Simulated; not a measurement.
# MgC2: the cost of one run

Computed with an electronic-structure code (DFT PBE, scalar-relativistic, plane waves, PAW, unless a step's input says otherwise).

1 further run of the same task is left out (it didn't finish).

## 1. The system as given

The structure is trigonal, space group R-3m (No. 166). The conventional cell has a = 5.238 Å, b = 5.238 Å, c = 7.458 Å, α = 90.00°, β = 90.00°, γ = 120.00°. Around Ba (site symmetry -3m) lie 8 C at 3.08 to 3.10 Å. Around C (site symmetry 3m) lie 1 C at 1.27 Å.

As a file:

```
Ba C
1.0
     2.61882    1.51197    2.48595
    -2.61882    1.51197    2.48595
     0.00000   -3.02395    2.48595
Ba C
1 2
Direct
  0.00000 0.00000 0.00000
  0.58494 0.58494 0.58494
  0.41506 0.41506 0.41506
```

The structure comes from the Materials Project (structure only).

## 2. Substitution of an element, cell strained: Ba → Mg, first probe

Against the listed cell: Mg takes all sites of Ba, and lengths are scaled by 0.879 as a first guess of the size; strain xx, yy, zz, yz, xz, xy = +3.6, +3.6, +3.6, +0.0, +0.0, +0.0 %.

The input, input.yaml:

```yaml
crystal:
  lattice:
    - [2.3840333511, 1.3764222971, 2.2630804839]
    - [-2.3840333511, 1.3764222971, 2.2630804839]
    - [0.0, -2.7528445941, 2.2630804839]
  atoms:
    - { symbol: Mg, position: [0.0, 0.0, 0.0] }
    - { symbol: C, position: [0.584937, 0.584937, 0.584937] }
    - { symbol: C, position: [0.415063, 0.415063, 0.415063] }
basis:
  ecutwfc: 420
kpoints:
  mp_grid: { grid: [6, 6, 6] }
hamiltonian:
  xc: pbe
scf:
  occupations: { method: gaussian, width: 0.1 }
output:
  forces: true
  stress: true
  eigenvalues: true
```

The run is started by

```
> dft run input.yaml --threads 1 --pin off --max-ram 1331MiB --backend cpu --events-out ev --progress --plain --runs-dir out
```

Q: Estimate wall time and peak memory on 1 thread of an x86-64 CPU, shared host.

About 2.4 s, with a peak of 0.3 GiB.
